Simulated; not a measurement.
# OsO (P6/mmm): convergence with wavefunction cutoff

Aim: find how far wavefunction cutoff must go before the results for OsO settle, at PBE. This setting moves, with any that are tied to it; all else stays.

Program: an electronic-structure code. These are calculated values, not measurements. Logs are shortened: lines on timing, memory, paths and dates and some standing lists are left out, and cuts for length are marked.

## (1) Starting point

Symmetry: P6/mmm, No. 191, hexagonal system. The conventional cell has a = 3.321 Å, b = 3.321 Å, c = 4.659 Å, α = 90.00°, β = 90.00°, γ = 120.00°. Os (site symmetry 6/mmm) is surrounded by 2 O at 2.33 Å. O (site symmetry 6/mmm) has 2 Os at 2.33 Å as nearest neighbours.

The cell was built by a generator and needn't be a form met in nature.

## (2) With wavefunction cutoff 200 eV

Contents of input.yaml:

```yaml
crystal:
  lattice:
    - [3.32111676, 0.0, 0.0]
    - [-1.66055838, 2.87617148, 0.0]
    - [0.0, 0.0, 4.6590329]
  atoms:
    - { symbol: Os, position: [0.0, 0.0, 0.5] }
    - { symbol: O, position: [0.0, 0.0, 0.0] }
hamiltonian:
  xc: pbe
  pseudopotentials: { kind: paw_fr }
magnetization:
  noncollinear: true
  spin_orbit: true
kpoints:
  mp_grid: { grid: [8, 8, 5] }
scf:
  occupations: { method: fermi_dirac, width: 0.1 }
output:
  forces: true
  stress: true
  eigenvalues: true
basis:
  ecutwfc: "200 eV"
```

Potentials or basis: built-in PAW.

The run is started by

```
> dft run input.yaml --threads 2 --pin off --max-ram 5632MiB --backend cpu --events-out ev --progress --plain --runs-dir out
```

Run time: 1.8 s. Hardware: 2 threads of Arm Neoverse V2, shared host; peak memory 0.31 GiB.

What came out:

* Free energy: -11961.2160 eV
* Pressure: -41.8 GPa
* Band gap on the k mesh: none (metal or under the smearing width)

## (3) With wavefunction cutoff 250 eV

input.yaml, as its differences from that of step 2:

```diff
@@ -23,2 +23,2 @@
 basis:
-  ecutwfc: "200 eV"
+  ecutwfc: "250 eV"
```

Potentials or basis: built-in PAW.

The run is started by

```
> dft run input.yaml --threads 2 --pin off --max-ram 5632MiB --backend cpu --events-out ev --progress --plain --runs-dir out
```

It took 2 s on 2 threads of Arm Neoverse V2, shared host; peak memory 0.33 GiB.

What came out:

- Free energy: -11971.6867 eV
- Pressure: -36.8 GPa
- Band gap on the k mesh: none (metal or under the smearing width)

## (4) With wavefunction cutoff 300 eV

input.yaml, as its differences from that of step 3:

```diff
@@ -23,2 +23,2 @@
 basis:
-  ecutwfc: "250 eV"
+  ecutwfc: "300 eV"
```

The run is started by

```
> dft run input.yaml --threads 2 --pin off --max-ram 5632MiB --backend cpu --events-out ev --progress --plain --runs-dir out
```

Run time: 2.5 s. Hardware: 2 threads of Arm Neoverse V2, shared host; peak memory 0.35 GiB.

What came out:

```
Free energy            : -11974.2264 eV
Pressure               : -38.1 GPa
Band gap on the k mesh : none (metal or under the smearing width)
```

## (5) With wavefunction cutoff 350 eV

input.yaml, as its differences from that of step 4:

```diff
@@ -23,2 +23,2 @@
 basis:
-  ecutwfc: "300 eV"
+  ecutwfc: "350 eV"
```

The run is started by

```
> dft run input.yaml --threads 2 --pin off --max-ram 5632MiB --backend cpu --events-out ev --progress --plain --runs-dir out
```

Wall time 3 s (2 threads of Arm Neoverse V2, shared host); peak memory 0.38 GiB.

Results:

```yaml
Free_energy: -11974.7158 eV
Pressure: -38.2 GPa
Band_gap_on_the_k_mesh: none (metal or under the smearing width)
```

## (6) With wavefunction cutoff 400 eV

input.yaml, as its differences from that of step 5:

```diff
@@ -23,2 +23,2 @@
 basis:
-  ecutwfc: "350 eV"
+  ecutwfc: "400 eV"
```

Potentials or basis: built-in PAW.

The run is started by

```
> dft run input.yaml --threads 2 --pin off --max-ram 5632MiB --backend cpu --events-out ev --progress --plain --runs-dir out
```

It took 3.2 s on 2 threads of Arm Neoverse V2, shared host; peak memory 0.39 GiB.

Results (log left out):

- Free energy: -11974.8053 eV
- Pressure: -38.2 GPa
- Band gap on the k mesh: none (metal or under the smearing width)

## (7) With wavefunction cutoff 450 eV

input.yaml, as its differences from that of step 6:

```diff
@@ -23,2 +23,2 @@
 basis:
-  ecutwfc: "400 eV"
+  ecutwfc: "450 eV"
```

The run is started by

```
> dft run input.yaml --threads 2 --pin off --max-ram 5632MiB --backend cpu --events-out ev --progress --plain --runs-dir out
```

Run time: 3.7 s. Hardware: 2 threads of Arm Neoverse V2, shared host; peak memory 0.4 GiB.

Results (log left out):

```
Free energy            : -11974.8192 eV
Pressure               : -38.2 GPa
Band gap on the k mesh : none (metal or under the smearing width)
```

## (8) With wavefunction cutoff 500 eV

input.yaml, as its differences from that of step 7:

```diff
@@ -23,2 +23,2 @@
 basis:
-  ecutwfc: "450 eV"
+  ecutwfc: "500 eV"
```

The run is started by

```
> dft run input.yaml --threads 2 --pin off --max-ram 5632MiB --backend cpu --events-out ev --progress --plain --runs-dir out
```

It took 4.6 s on 2 threads of Arm Neoverse V2, shared host; peak memory 0.42 GiB.

The run converged. Its results:

| Property | Result |
| --- | --- |
| Free energy | -11974.8211 eV |
| Pressure | -38.2 GPa |
| Band gap on the k mesh | none (metal or under the smearing width) |

## (9) With wavefunction cutoff 600 eV

input.yaml, as its differences from that of step 8:

```diff
@@ -23,2 +23,2 @@
 basis:
-  ecutwfc: "500 eV"
+  ecutwfc: "600 eV"
```

Potentials or basis: built-in PAW.

The run is started by

```
> dft run input.yaml --threads 2 --pin off --max-ram 5632MiB --backend cpu --events-out ev --progress --plain --runs-dir out
```

Wall time 5.7 s (2 threads of Arm Neoverse V2, shared host); peak memory 0.46 GiB.

It converged, with:

```
Free energy            : -11974.8218 eV
Pressure               : -38.2 GPa
Band gap on the k mesh : none (metal or under the smearing width)
```

## (10) With wavefunction cutoff 800 eV

input.yaml, as its differences from that of step 9:

```diff
@@ -23,2 +23,2 @@
 basis:
-  ecutwfc: "600 eV"
+  ecutwfc: "800 eV"
```

Potentials or basis: built-in PAW.

The run is started by

```
> dft run input.yaml --threads 2 --pin off --max-ram 5632MiB --backend cpu --events-out ev --progress --plain --runs-dir out
```

The log of the run:

```text
Warning: RAYON_NUM_THREADS=2 ignored (pool sized by the plan → 2); use --threads N
Engine: dft, aarch64-unknown-linux-gnu
Pseudopotentials: kind: paw_fr
Pseudopotential: Os, paw_fr, valence charge 16, recommended cutoff 420 eV (normal), Os.paw#standard-fr
Pseudopotential: O, paw_fr, valence charge 6, recommended cutoff 420 eV (normal), O.paw#standard-fr
Functional definition: PBE
  parameter kappa = 0.804
  parameter beta = 0.06672455060314922
  exchange = pbe_x(kappa = kappa, mu = beta*pi^2/3)
  correlation = pbe_c(beta = beta)
non-collinear run that drives no moment, with spin-orbit: no starting moment large enough to seed its density (crystal.atoms[].spin), no starting occupations that ask for one, no magnetisation constraint and no magnetic field, so the semilocal B_xc is pinned to zero
Crystal: 2 atoms, lattice volume = 44.504 Å³
Basis set: ecut = 800 eV, 2307 PW (Γ), exchange–correlation on 64×64×90 points (8 copies of the dense FFT grid, shifted against one another)
Bands: 30, of which v1, the nominal top of the filled ones, is band 22 counted from 1 (21 counted from 0)
Symmetry: 24 space group operations + 24 with time reversal
Magnetic group: BNS 191.234 (UNI 1464), of the structure as read, at distance tolerance 3.5e-5 Å
k-points: 30 of 320
Projection manifold: j_resolved (fully-relativistic pseudo-atomic orbitals)
Non-local potential: Os, projectors of the file, l = 0: 3, l = 1: 4, l = 2: 4, l = 3: 2
Non-local potential: O, projectors of the file, l = 0: 2, l = 1: 4, l = 2: 2
[... 18 lines left out ...]
SCF 1 converged in 11 iterations: F = -11974.822270 eV  dr2 = 7.46e-8
SCF converged after 11 iterations
Magnetization: |M| = 0.0000 μB,  M = (+0.0000, +0.0000, +0.0000) μB
Absolute magnetization: 0.0000 μB (∫|m|)
  site 0: m = (+0.0000, +0.0000, +0.0000) μB, |m| = 0.0000 μB  (R = 0.96 Å)
  site 1: m = (+0.0000, +0.0000, +0.0000) μB, |m| = 0.0000 μB  (R = 0.96 Å)
Free energy (F): -11974.822270 eV
Harris-Foulkes:  -11974.822270 eV  (|F-HF|=7.02e-8)
Internal energy: -11974.696731 eV  (E = F + TS)
E sigma→0 (E₀):  -11974.759500 eV
Entropy (-TS):   -0.125539 eV (-62.770 meV/atom)
Fermi energy:    5.875257 eV
--- Per-component energies (eV) ---
  E_band       = -376.817411
  E_kinetic    = 716.711323
  E_local      = -2058.506055  (includes V_loc(G=0)·N_el)
  E_nonlocal   = 36.797194
  E_hartree    = 765.233042
  E_xc         = -329.695897
  E_vxc        = -363.533974  (∫ρ·V_xc dr)
  E_paw        = -9190.426470  (= ΣΔE_a)
  E_vpaw       = -238.756965  (= ΣTr[D̂ρ^β])
  E_aug_tail   = 0.000122  (compensation charges beyond the density's cutoff)
  E_ewald      = -1914.809990
  E_smearing   = -0.125539  (= −TS)
  E_closure    = 0.000000  (closes the sum)
  Σ components = -11974.822270   (vs F -11974.822270, Δ=0.00e0)
--- Forces (eV/Å), atoms counted from 1 ---
  atom   1  Os     0.00000000    -0.00000000     0.00000000
  atom   2  O     -0.00000000     0.00000000     0.00000000
  max |Σ_I F_I| component: 3.26e-29 eV/Å
--- Stress (GPa, compression-positive) ---
      -20.275338      -0.000000       0.000000
        0.000000     -20.275338      -0.000000
        0.000000      -0.000000     -73.928874
  P = ⅓ Tr σ = -38.1598 GPa (-381.598 kbar)
--- Band table (eV; the first three rows and the last of 30) ---
  k-point 0: bands = ["-80.1132", "-80.1132", "-48.4924", "-48.4924", "-36.3679", "-36.3679", "-36.0596", "-36.0596", "-10.8513", "-10.8513", "1.7449", "1.7449", "2.8671", "2.8671", "4.2913", "4.2913", "5.0995", "5.0995", "5.1351", "5.1351", "5.2429", "5.2429", "5.2502", "5.2502", "6.0737", "6.0737", "6.5272", "6.5272", "13.2231", "13.2231"]
  k-point 1: bands = ["-80.1132", "-80.1132", "-48.4924", "-48.4924", "-36.3684", "-36.3684", "-36.0595", "-36.0595", "-10.7854", "-10.7854", "1.4428", "1.4428", "2.2457", "2.2457", "4.2567", "4.2567", "4.6295", "4.6295", "4.8658", "4.8658", "5.2458", "5.2458", "5.9638", "5.9638", "6.4625", "6.4625", "7.6786", "7.6786", "12.3924", "12.3924"]
  k-point 2: bands = ["-80.1132", "-80.1132", "-48.4925", "-48.4925", "-36.3692", "-36.3692", "-36.0595", "-36.0595", "-10.6745", "-10.6745", "0.6416", "0.6416", "2.0823", "2.0823", "4.1661", "4.1661", "4.2977", "4.2977", "4.6524", "4.6524", "5.2504", "5.2504", "6.4965", "6.4965", "6.9082", "6.9082", "9.5987", "9.5987", "11.1224", "11.1224"]
  k-point 29: bands = ["-80.1100", "-80.1100", "-48.5075", "-48.5075", "-36.3859", "-36.3859", "-36.1323", "-36.1323", "-10.4317", "-10.4317", "1.3609", "1.3609", "2.9472", "2.9472", "3.3991", "3.3991", "4.1914", "4.1914", "5.1704", "5.1704", "5.9327", "5.9327", "6.3850", "6.3850", "7.6537", "7.6537", "10.7553", "10.7553", "11.7946", "11.7946"]
```

It took 7.8 s on 2 threads of Arm Neoverse V2, shared host; peak memory 0.54 GiB.

What came out:

* Free energy: -11974.8223 eV
* Pressure: -38.2 GPa
* Band gap on the k mesh: none (metal or under the smearing width)

## (11) The series at a glance

```csv
wavefunction cutoff,"energy less the tightest run, at zero smearing (meV/atom)",pressure (GPa),SCF cycles,CPU time (s),peak memory (GiB)
200 eV,6802.11,-41.80,12,3.3,0.31
250 eV,1567.89,-36.81,11,3.7,0.33
300 eV,297.93,-38.10,11,4.7,0.35
350 eV,53.24,-38.19,11,5.7,0.38
400 eV,8.48,-38.15,11,6.2,0.39
450 eV,1.56,-38.16,11,7.1,0.4
500 eV,0.57,-38.16,11,8.8,0.42
600 eV,0.21,-38.16,11,11,0.46
800 eV,0.00,-38.16,11,15,0.54
```

Against the tightest run, the energy stays within 1 meV/atom from 500 eV on; the pressure stays within 0.1 GPa from 300 eV on. The tightest run that finished is the yardstick and may itself not be fully converged.

Caveats: the pressure on the cell as given is tens of GPa.
